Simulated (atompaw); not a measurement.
# Pseudopotential generation for sulfur: PAW (atompaw), PBEsol

Do these settings give a usable potential? It is generated, then checked for scattering, ghosts and hardness.

Method: atompaw 4.2.0.5, PBEsol, non-relativistic.

**1. Settings**

Typed settings, in words:

```
element                 : sulfur (S, Z = 16)
type                    : PAW
frozen core             : [Ne]
valence charge          : 6
reference configuration : 3s2 3p4
partial waves           : 3s (bound): rc 0.55 bohr; 3s channel at 1.55 Ry: rc 0.55 bohr; 3p (bound): rc 1.65 bohr; 3p channel at 1.9 Ry: rc 1.65 bohr
local potential         : ultrasoft scheme with l = 2 at 1 Ry, radius 1.35 bohr
core correction         : smooth core density matched at 1.35 bohr
augmentation charge     : sinc compensation charge, radius 1.50 bohr; PAW radius 1.65 bohr; waves and projectors: custom rrkj vanderbiltortho
```

An earlier all-electron run gives the scale for the radii.

All-electron outer shells of the reference configuration (PBEsol, non-relativistic, ld1.x):

```tsv
shell	level (eV)	outermost node (bohr)	outermost maximum (bohr)
2s	-209.97	0.13	0.39
2p	-156.30	–	0.33
3s	-17.08	0.60	1.42
3p	-6.99	0.58	1.61
```

**2. The generation run**

Input file S.input:

```
S 16
GGA-PBESOL loggrid 1500 logderivrange -3 5 201
3 3 0 0 0 0
3 1 4
0 0 0
c
c
v
c
v
1
1.65 1.50 1.35 1.35
y
1.55
n
y
1.9
n
custom rrkj vanderbiltortho sinc
2 1 ultrasoft
0.55
0.55
1.65
1.65
PWSCFOUT
UPFDX 0.0125d0 UPFXMIN -7.d0 UPFZMESH 16.d0
END
```

Run with:

```
$ atompaw < S.input > S.log
```

What the program wrote to the file S (summary file):

```text
 Completed calculations for S (AE)

 Exchange-correlation type: GGA, Perdew-Burke-Ernzerhof modified (PBEsol)

 Radial integration grid is logarithmic 
 r0 =   4.9965115E-04 h =   7.9944185E-03   n =      1500 rmax =   8.0000000E+01

 Non-relativistic calculation

 AEatom converged in  30 iterations
   nz     =  16.00
   delta  =       3.832132583846E-17

 All Electron Orbital energies:         
  n  l      occupancy      energy
  1  0      2.0000000E+00 -1.7591184E+02
  2  0      2.0000000E+00 -1.5432199E+01
  3  0      2.0000000E+00 -1.2554396E+00
  2  1      6.0000000E+00 -1.1488072E+01
  3  1      4.0000000E+00 -5.1381663E-01

 Total energy
   Total                    :     -794.55802012091704

 ---
 Completed calculations for S (SC)

 Exchange-correlation type: GGA, Perdew-Burke-Ernzerhof modified (PBEsol)

 Radial integration grid is logarithmic 
 r0 =   4.9965115E-04 h =   7.9944185E-03   n =      1500 rmax =   8.0000000E+01

 Non-relativistic calculation

 SCatom converged in   1 iterations
   nz     =  16.00
   delta  =       6.330089975986E-19

 Valence Electron Orbital energies:         
  n  l      occupancy      energy
   3  0      2.0000000E+00 -1.2554396E+00
   3  1      4.0000000E+00 -5.1381663E-01

 Total energy
   Total                    :     -794.55802012085269
   Valence                  :      -64.48539096453580

 PAW parameters: 
       lmax =            1
         rc =    1.6560549863399276     
        irc =         1015
   rc_shape =    1.5045214282616985     
    rc_vloc =    1.3559618400231164     
    rc_core =    1.3559618400231164     
   Vloc: Non norm-conserving form with l= 2;e=   1.0000E+00
   Projector type: RRKJ pseudization + Vanderbilt ortho.
   Sinc^2 compensation charge shape zeroed at   1.5045E+00

 Number of basis functions     4
 No.   n  nodes  l      Energy         Cp coeff         Occ
  1    3    2    0   -0.1255440E+01 -0.1013647E+04  0.2000000E+01
  2  999    3    0    0.1550000E+01 -0.4100059E+02  0.0000000E+00
  3    3    1    1   -0.5138166E+00  0.5683838E+02  0.4000000E+01
  4  999    2    1    0.1900000E+01  0.4007190E+01  0.0000000E+00

 Eigenvalues of overlap operator (in the basis of projectors):
    1        2.25343350E-01
    2        2.58076365E-01
    3        9.04253970E+01
    4        9.63734903E+03

 Orbital leakage outside PAW augmentation regions
   orb  is_core?  %out_of_sphere
   1 0    T           0.00
   2 0    T           0.02
   3 0    F          47.19
   2 1    T           0.04
   3 1    F          63.34

 Summary of PAW energies
   Total valence energy     :    -64.48539092667259
   Smooth energy            :     21.94442700787236
   One center               :    -86.42981793454496
   Smooth kinetic           :     12.48365050391787
   Vloc energy              :     -2.19225175903473
   Smooth exch-corr         :     -4.81933116416405
   One-center xc            :    -44.62821604549080
```

It took 0.43 s on 1 thread, shared host.

Partial waves on a coarse radial grid (AE all-electron, PS pseudo):

```csv
r (bohr),3s AE,3s PS
0.063,0.2075,-0.1610
0.127,0.0107,-0.3018
0.190,-0.2110,-0.4003
0.254,-0.3560,-0.4491
0.317,-0.4068,-0.4452
0.381,-0.3819,-0.3940
0.444,-0.3047,-0.3071
0.508,-0.1934,-0.1936
0.571,-0.0675,-0.0675
0.635,0.0653,0.0653
0.698,0.1927,0.1927
0.762,0.3136,0.3136
0.825,0.4211,0.4211
0.888,0.5157,0.5157
0.952,0.5982,0.5982
1.015,0.6663,0.6663
1.079,0.7224,0.7224
1.142,0.7655,0.7655
1.206,0.7982,0.7982
1.269,0.8203,0.8203
1.333,0.8338,0.8338
1.396,0.8393,0.8393
1.460,0.8381,0.8381
1.523,0.8312,0.8312
1.587,0.8194,0.8194
1.650,0.8038,0.8038
```

**3. Does it scatter like the atom?**

Taken from the files of the generation run. The phase is arctan(r·u′/u) with u = r·R, unwrapped, with energies in Ry. A pole is an energy at which the radial function vanishes at the test radius. The pseudo phase is shifted by a multiple of π to meet the all-electron one at the reference energy. Levels narrower than the energy grid can be missing from the poles. The last column is the largest difference on the grid between −1 and +1 Ry.

| channel | radius (bohr) | reference (Ry) | poles AE | poles PS | window around the reference with phases within 0.05 rad (Ry) | largest difference near zero (rad) |
| --- | --- | --- | --- | --- | --- | --- |
| s | 1.66 | -1.26 | 2.63 | 2.63 | the whole range | 0.000 |
| p | 1.66 | -0.51 | 3.75 | 3.75 | the whole range | 0.000 |

Phases (rad) along the scan:

```csv
E (Ry),s AE,s PS,p AE,p PS
-3.00,0.875,0.875,1.096,1.095
-2.52,0.675,0.675,1.023,1.023
-2.04,0.332,0.332,0.916,0.916
-1.56,-0.186,-0.186,0.748,0.748
-1.08,-0.690,-0.690,0.466,0.465
-0.60,-1.016,-1.016,0.010,0.010
-0.12,-1.208,-1.208,-0.520,-0.520
0.36,-1.327,-1.327,-0.908,-0.908
0.84,-1.408,-1.408,-1.141,-1.141
1.32,-1.466,-1.466,-1.283,-1.283
1.80,-1.512,-1.512,-1.377,-1.377
2.28,-1.548,-1.548,-1.444,-1.444
2.76,-1.579,-1.579,-1.494,-1.494
3.24,-1.606,-1.606,-1.535,-1.535
3.72,-1.631,-1.631,-1.569,-1.569
4.20,-1.654,-1.655,-1.598,-1.599
4.68,-1.677,-1.678,-1.625,-1.626
```

**4. Cutoff and ghost test in a Bessel basis**

This step uses the generator's waves and projectors in a separate script. Basis: spherical Bessel functions vanishing at 20 bohr, q² up to the cutoff; potential fixed at the reference.

All-electron valence levels (Ry): 3s -1.2554, 3p -0.5138. The lowest levels of each channel (Ry) by cutoff; the last column sums, over occupied levels, occupation times the distance from the level at 400 Ry. A positive value at high cutoff is not a bound level.

```csv
cutoff (Ry),s #1,s #2,p #1,d #1,f #1,Σ f·Δε (mRy)
8,-9.0116,-0.3779,-0.4699,0.0712,0.1172,1930.9
18,-13.2378,-0.7843,-0.5119,0.0709,0.1172,950.1
40,-17.1053,-1.1636,-0.5138,0.0708,0.1172,183.8
60,-19.5646,-1.2308,-0.5139,0.0708,0.1172,49.3
100,-24.1283,-1.2523,-0.5139,0.0708,0.1172,6.3
110,-24.8003,-1.2536,-0.5139,0.0708,0.1172,3.8
140,-25.6468,-1.2550,-0.5139,0.0708,0.1172,0.8
180,-25.8095,-1.2554,-0.5139,0.0708,0.1172,0.2
400,-25.9916,-1.2554,-0.5139,0.0708,0.1172,0.0
```

The sum stays within 10 mRy from 100 Ry and within 1 mRy from 140 Ry. The sum leaves out empty levels, which can need more. Ghost test: ghost state, bound below the all-electron valence or empty levels of the same l: s at -353.6 eV.

**5. Outcome**

| quantity | value |
| --- | --- |
| cutoffs for 10 and 1 mRy, occupied levels | 100 Ry and 140 Ry |
| bound ghosts | s at -353.63 eV |
| largest phase difference near zero energy, channels read | 0.000 rad |
| lowest eigenvalue of the overlap (Bessel basis) | 0.220 (s) |
| share of valence orbitals outside the PAW sphere | 3s 47 %, 3p 63 % |
| UPF file | written |

It has a bound ghost (s), a state that the atom doesn't have, and that rules the file out. The potential is hard: the looser tolerance needs 100 Ry. The slowest occupied level is 3s: taken alone it needs 140 Ry to come within 1 mRy, against 21 Ry for 3p. Near zero energy the phases of the channels with partial waves agree within 0.001 rad. These are tests on the free atom; a crystal test is still owed.
